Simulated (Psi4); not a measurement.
**AlCl3 (aluminium trichloride (monomer)): OMP2/6-311+G(d,p) (density fitting for correlation)**

What is the vertical singlet–triplet gap of AlCl3 (aluminium trichloride (monomer)) at OMP2/6-311+G** (density fitting for correlation)? 

The calculation is run with Psi4 1.11.

### 1 The structure to begin with

The species is AlCl3 (4 atoms), meant as a singlet with charge 0. SMILES: `Cl[Al](Cl)Cl`. Geometry: relaxed at PBE0-D4/def2-TZVP.

Bond lengths: Cl1–Al2 2.069 Å, Al2–Cl3 2.069 Å, Al2–Cl4 2.069 Å. Angles: Cl1–Al2–Cl3 120.0°, Cl1–Al2–Cl4 120.0°, Cl3–Al2–Cl4 120.0°.

### 2 A single-point energy at OMP2/6-311+G(d,p) (density fitting for correlation)

Input file alcl3.py:

```python
import psi4

psi4.set_memory(2200000000)
psi4.set_num_threads(1)
psi4.core.set_output_file('alcl3.out', False)

mol = psi4.geometry("""
0 1
Cl    -2.14493364    -0.20492190     3.26206413
Al     0.00001890     0.00000000    -0.00003779
Cl     3.29182732    -2.08631433    -0.30921589
Cl    -1.14691258     2.29125513    -2.95282935
units au
symmetry c1
""")

psi4.set_options(dict(reference='rhf', puream=True, e_convergence=1e-09, d_convergence=1e-08, scf_type='pk', num_frozen_docc=20))

e_tot, wfn = psi4.energy('omp2/6-311+G**', molecule=mol, return_wfn=True)
print(f'omp2/6-311+G** energy: {e_tot:.10f} Eh')
```

Run with:

```console
python alcl3.py
```

alcl3.out:

```text
[...]
  Running in c1 symmetry.
[...]
  Nuclear repulsion =  297.623989508481714
[...]
  Multiplicity = 1
[...]
  Nalpha       = 32
  Nbeta        = 32
[...]
    Number of basis functions: 120
[...]
   @RHF iter   1: -1620.63191707625356   -4.76938e-01   2.51122e-03 ADIIS/DIIS
[...]
   @RHF iter  10: -1620.67191232880396   -2.95586e-12   2.15144e-09 DIIS
[...]
    Orbital Energies [Eh]
    ---------------------
    Doubly Occupied:
       1A   -104.846932     2A   -104.846932     3A   -104.846929
       4A    -58.592121     5A    -10.574672     6A    -10.574670
       7A    -10.574660     8A     -8.042405     9A     -8.042404
      10A     -8.042402    11A     -8.040583    12A     -8.040582
      13A     -8.040580    14A     -8.040386    15A     -8.040385
      16A     -8.040383    17A     -4.998418    18A     -3.314978
      19A     -3.314071    20A     -3.314071    21A     -1.121769
      22A     -1.101569    23A     -1.101567    24A     -0.623812
      25A     -0.551565    26A     -0.551562    27A     -0.514151
      28A     -0.496598    29A     -0.496596    30A     -0.487749
      31A     -0.487747    32A     -0.468571
[...]
  @RHF Final Energy: -1620.67191232880396
   => Energetics <=
    Nuclear Repulsion Energy =            297.6239895084817135
    One-Electron Energy =               -2836.2481609529449997
    Two-Electron Energy =                 917.9522591156593307
    Total Energy =                      -1620.6719123288039555
[...]
 Multipole Moments:
 ------------------------------------------------------------------------------------
     Multipole            Electronic (a.u.)      Nuclear  (a.u.)        Total (a.u.)
 ------------------------------------------------------------------------------------
 L = 1.  Multiply by 2.5417464519 to convert [e a0] to [Debye]
 Dipole X            :          0.0000292           -0.0000023            0.0000269
 Dipole Y            :         -0.0000075            0.0000006           -0.0000069
 Dipole Z            :         -0.0000527            0.0000041           -0.0000486
 Magnitude           :                                                    0.0000560
[...]
	Warning: cc_lambda option is changed to TRUE
	For this residual convergence, default PCG convergence is:     1.00e-07
[...]
	DF-MP2 Total Energy (a.u.)         : -1621.13009508906248
[...]
	DF-MP2 Total Energy (a.u.)         : -1621.13463898648456
[...]
	DF-OMP2 Total Energy (a.u.)        : -1621.13463898647956
[...]
```

Standard output:

```text
omp2/6-311+G** energy: -1621.1346389865 Eh
```

It took 59 s on 1 thread of Intel Xeon at 2.60GHz (Ice Lake), shared host; peak memory 0.58 GiB.

### 3 The triplet, same level

Input file calc.in:

```
memory 2200 mb

molecule system {
  0 3
  Cl
  Al 1 2.068814
  Cl 2 2.068826 1 119.99873
  Cl 2 2.068824 1 119.99836 3 -179.99955
  symmetry c1
  no_reorient
  no_com
}

set {
  reference uhf
  puream true
  e_convergence 1e-09
  d_convergence 1e-08
  scf_type pk
  num_frozen_docc 20
  maxiter 100
}

result = energy('omp2/6-311+G**')
print_variables()
```

Run with:

```console
psi4 calc.in calc.out -n 1
```

calc.out:

```text
[...]
  Running in c1 symmetry.
[...]
  Nuclear repulsion =  297.623987819557044
[...]
  Multiplicity = 3
[...]
  Nalpha       = 33
  Nbeta        = 31
[...]
    Number of basis functions: 120
[...]
   @UHF iter   1: -1620.35999323414217   -2.05006e-01   1.87283e-03 ADIIS/DIIS
[...]
   @UHF iter  18: -1620.38571768836869    1.09139e-11   3.09157e-09 DIIS
[...]
   @S^2 Observed:                2.037228968E+00
[...]
    Orbital Energies [Eh]
    ---------------------
    Alpha Occupied:
       1A   -104.890640     2A   -104.890639     3A   -104.890639
       4A    -58.561092     5A    -10.618987     6A    -10.618986
       7A    -10.618979     8A     -8.092410     9A     -8.092409
      10A     -8.092407    11A     -8.085054    12A     -8.085053
      13A     -8.085053    14A     -8.081265    15A     -8.081264
      16A     -8.081263    17A     -4.971657    18A     -3.283863
      19A     -3.283862    20A     -3.280250    21A     -1.173711
      22A     -1.157602    23A     -1.157601    24A     -0.657402
      25A     -0.593291    26A     -0.593289    27A     -0.557545
      28A     -0.557543    29A     -0.545163    30A     -0.538851
      31A     -0.519435    32A     -0.519434    33A     -0.174523
[...]
  @UHF Final Energy: -1620.38571768836869
   => Energetics <=
    Nuclear Repulsion Energy =            297.6239878195570441
    One-Electron Energy =               -2834.6137274595230338
    Two-Electron Energy =                 916.6040219515973604
    Total Energy =                      -1620.3857176883686861
  UHF NO Occupations:
  HONO-2 :   31  A 1.9924966
  HONO-1 :   32  A 1.0000000
[...]
 Multipole Moments:
 ------------------------------------------------------------------------------------
     Multipole            Electronic (a.u.)      Nuclear  (a.u.)        Total (a.u.)
 ------------------------------------------------------------------------------------
 L = 1.  Multiply by 2.5417464519 to convert [e a0] to [Debye]
 Dipole X            :          0.0000885           -0.0000008            0.0000877
 Dipole Y            :          0.0000063            0.0000003            0.0000066
 Dipole Z            :         -0.0000242           -0.0000047           -0.0000289
 Magnitude           :                                                    0.0000926
[...]
	Warning: cc_lambda option is changed to TRUE
	For this residual convergence, default PCG convergence is:     1.00e-07
[...]
	DF-SCS-MP2 Total Energy (a.u.)     : -1620.85428639280167
	DF-SOS-MP2 Total Energy (a.u.)     : -1620.84439146948216
[...]
	DF-SCS-OMP2 Total Energy (a.u.)    : -1620.86290081113202
	DF-SOS-OMP2 Total Energy (a.u.)    : -1620.81570233006209
	DF-SCS(N)-OMP2 Total Energy (a.u.) : -1620.62466428012613
[...]
	DF-OMP2 Total Energy (a.u.)        : -1620.88392343496503
[...]
```

It took 3.1 min on 1 thread of Intel Xeon at 2.60GHz (Ice Lake), shared host; peak memory 0.58 GiB.

### 4 Summary of results

At OMP2/6-311+G** (density fitting for correlation), 20 core orbitals frozen:

```
                                                           quantity           value
                                              singlet: total energy  -1621.13464 Eh
                       singlet: HOMO energy (Hartree–Fock orbitals)       -12.75 eV
                       singlet: LUMO energy (Hartree–Fock orbitals)         0.69 eV
                     singlet: HOMO–LUMO gap (Hartree–Fock orbitals)        13.44 eV
              singlet: correlation energy (20 core orbitals frozen)      -462.7 mEh
                                              triplet: total energy  -1620.88392 Eh
triplet: HOMO energy (Hartree–Fock orbitals) (highest over α and β)        -4.75 eV
              triplet: correlation energy (20 core orbitals frozen)      -498.2 mEh
                         triplet: ⟨S²⟩ of the reference determinant           2.037
                   vertical energy of the triplet above the singlet        6.822 eV
```

In words: At this shape the triplet lies 6.82 eV (658 kJ/mol) above the singlet.
